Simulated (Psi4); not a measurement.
**RbBr (SMILES [Br][Rb]) at CAM-B3LYP/def2-TZVP (core potential)**

Aim: the vertical singlet–triplet gap of RbBr at CAM-B3LYP/def2-TZVP (core potential), from 2 runs. 

The calculation is run with Psi4 1.11.

2 further runs of the same task are left out: 1 that didn't finish, 1 set aside as unsound or not needed.

## 1. The structure to begin with

The species is RbBr (2 atoms), meant as a singlet with charge 0. As SMILES, `[Br][Rb]`. The bond length is the measured one.

Bond lengths: Br1–Rb2 2.945 Å.

## 2. The energy at CAM-B3LYP/def2-TZVP (core potential)

File brrb.dat:

```
memory 1600 MB

molecule m {
  Br
  Rb 1 R2

  R2 = 2.944744
  symmetry c1
  no_reorient
  no_com
}

set basis def2-TZVP
set puream true
set e_convergence 1e-09
set d_convergence 1e-08
set scf_type pk
set dft_radial_points 99
set dft_spherical_points 590

e, wfn = energy('cam-b3lyp', return_wfn=True)
oeprop(wfn, 'MAYER_INDICES', 'DIPOLE', 'LOWDIN_CHARGES')
```

On the command line:

```console
$ psi4 -i brrb.dat -o brrb.out -n 1
```

brrb.out:

```text
[...]
    !!!  WARNING: ECP capability is in beta. Please check occupations closely.  !!!
[...]
  Running in c1 symmetry.
[...]
  Nuclear repulsion =   56.606218184348116
[...]
  Multiplicity = 1
[...]
  Nalpha       = 22
  Nbeta        = 22
[...]
    Number of basis functions: 81
[...]
   @RKS iter   1: -2598.01772733649659   -1.76101e+00   1.92556e-02 ADIIS/DIIS
[...]
   @RKS iter  11: -2598.43875253030137   -1.36424e-12   2.65927e-09 DIIS
[...]
    Orbital Energies [Eh]
    ---------------------
    Doubly Occupied:
       1A   -482.790280     2A    -62.433401     3A    -56.248958
       4A    -56.248925     5A    -56.248925     6A     -8.635439
       7A     -6.459530     8A     -6.459251     9A     -6.459251
      10A     -2.577258    11A     -2.577119    12A     -2.577119
      13A     -2.576858    14A     -2.576850    15A     -1.366444
      16A     -0.738920    17A     -0.720865    18A     -0.720865
      19A     -0.692845    20A     -0.264125    21A     -0.257037
      22A     -0.257037
[...]
  @RKS Final Energy: -2598.43875253030137
   => Energetics <=
    Nuclear Repulsion Energy =             56.6062181843481156
    One-Electron Energy =               -3739.3820873229087738
    Two-Electron Energy =                1158.3345688286610766
    DFT Exchange-Correlation Energy =     -73.9974522204014136
    Empirical Dispersion Energy =           0.0000000000000000
    VV10 Nonlocal Energy =                  0.0000000000000000
    Total Energy =                      -2598.4387525303013717
[...]
 Multipole Moments:
 ------------------------------------------------------------------------------------
     Multipole            Electronic (a.u.)      Nuclear  (a.u.)        Total (a.u.)
 ------------------------------------------------------------------------------------
 L = 1.  Multiply by 2.5417464519 to convert [e a0] to [Debye]
 Dipole X            :          0.0000000            0.0000000            0.0000000
 Dipole Y            :          0.0000000            0.0000000            0.0000000
 Dipole Z            :         81.1800215          -76.8205798            4.3594417
 Magnitude           :                                                    4.3594417
[...]
```

It took 5.1 s on 1 thread of Intel Xeon 6975P-C (Granite Rapids), shared host; peak memory 0.58 GiB.

## 3. The triplet

File brrb.dat:

```
memory 1600 MB

molecule mol {
  0 3
  Br     0.00000000     0.00000000     0.00000000
  Rb     0.00000000     0.00000000     5.56475967
  units bohr
  symmetry c1
  no_reorient
  no_com
}

set {
  reference            uks
  puream               true
  e_convergence        1e-09
  d_convergence        1e-08
  scf_type             pk
  dft_radial_points    99
  dft_spherical_points 590
  maxiter              100
}

energy_value, wavefunction = energy("cam-b3lyp/def2-TZVP", return_wfn=True)
oeprop(wavefunction, "LOWDIN_CHARGES", "WIBERG_LOWDIN_INDICES", "DIPOLE")
```

On the command line:

```console
$ psi4 brrb.dat brrb.out -n 1
```

brrb.out:

```text
[...]
    !!!  WARNING: ECP capability is in beta. Please check occupations closely.  !!!
[...]
  Running in c1 symmetry.
[...]
  Nuclear repulsion =   56.606218180128522
[...]
  Multiplicity = 3
[...]
  Nalpha       = 23
  Nbeta        = 21
[...]
    Number of basis functions: 81
[...]
   @UKS iter   1: -2598.00972612335909   -1.75301e+00   1.74178e-02 ADIIS/DIIS
[...]
   @UKS iter  11: -2598.28033426899219   -1.68257e-10   8.24378e-09 DIIS
[...]
   @S^2 Observed:                2.002547308E+00
[...]
    Orbital Energies [Eh]
    ---------------------
    Alpha Occupied:
       1A   -482.994017     2A    -62.635398     3A    -56.456819
       4A    -56.449030     5A    -56.448977     6A     -8.838146
       7A     -6.676565     8A     -6.655035     9A     -6.655002
      10A     -2.790145    11A     -2.784889    12A     -2.784832
      13A     -2.769021    14A     -2.768987    15A     -1.349453
      16A     -0.918003    17A     -0.705546    18A     -0.701725
      19A     -0.701047    20A     -0.470996    21A     -0.424302
      22A     -0.422272    23A     -0.119943
    Alpha Virtual:
      24A     -0.001137    25A      0.001453    26A      0.002834
[...]
  @UKS Final Energy: -2598.28033426899219
   => Energetics <=
    Nuclear Repulsion Energy =             56.6062181801285220
    One-Electron Energy =               -3732.5926499952165614
    Two-Electron Energy =                1151.6042386164356230
    DFT Exchange-Correlation Energy =     -73.8981410703397472
    Empirical Dispersion Energy =           0.0000000000000000
    VV10 Nonlocal Energy =                  0.0000000000000000
    Total Energy =                      -2598.2803342689917372
[...]
 Multipole Moments:
 ------------------------------------------------------------------------------------
     Multipole            Electronic (a.u.)      Nuclear  (a.u.)        Total (a.u.)
 ------------------------------------------------------------------------------------
 L = 1.  Multiply by 2.5417464519 to convert [e a0] to [Debye]
 Dipole X            :         -0.0000000            0.0000000           -0.0000000
 Dipole Y            :          0.0000005            0.0000000            0.0000005
 Dipole Z            :        -50.8804074           50.0828370           -0.7975704
 Magnitude           :                                                    0.7975704
[...]
```

Wall time 6.9 s (1 thread of Intel Xeon 6975P-C (Granite Rapids), shared host); peak memory 0.58 GiB.

## 4. Summary of results

At CAM-B3LYP/def2-TZVP (core potential):

| quantity | value |
| --- | --- |
| singlet: total energy | -2598.43875 Eh |
| singlet: dipole moment | 11.08 D |
| singlet: HOMO energy | -6.99 eV |
| singlet: LUMO energy | -1.02 eV |
| singlet: HOMO–LUMO gap | 5.98 eV |
| triplet: total energy | -2598.28033 Eh |
| triplet: dipole moment | 2.03 D |
| triplet: HOMO energy (highest over α and β) | -3.26 eV |
| triplet: ⟨S²⟩ | 2.003 |
| vertical energy of the triplet above the singlet | 4.311 eV |

What this shows: At this shape the triplet lies 4.31 eV (99 kcal/mol) above the singlet.
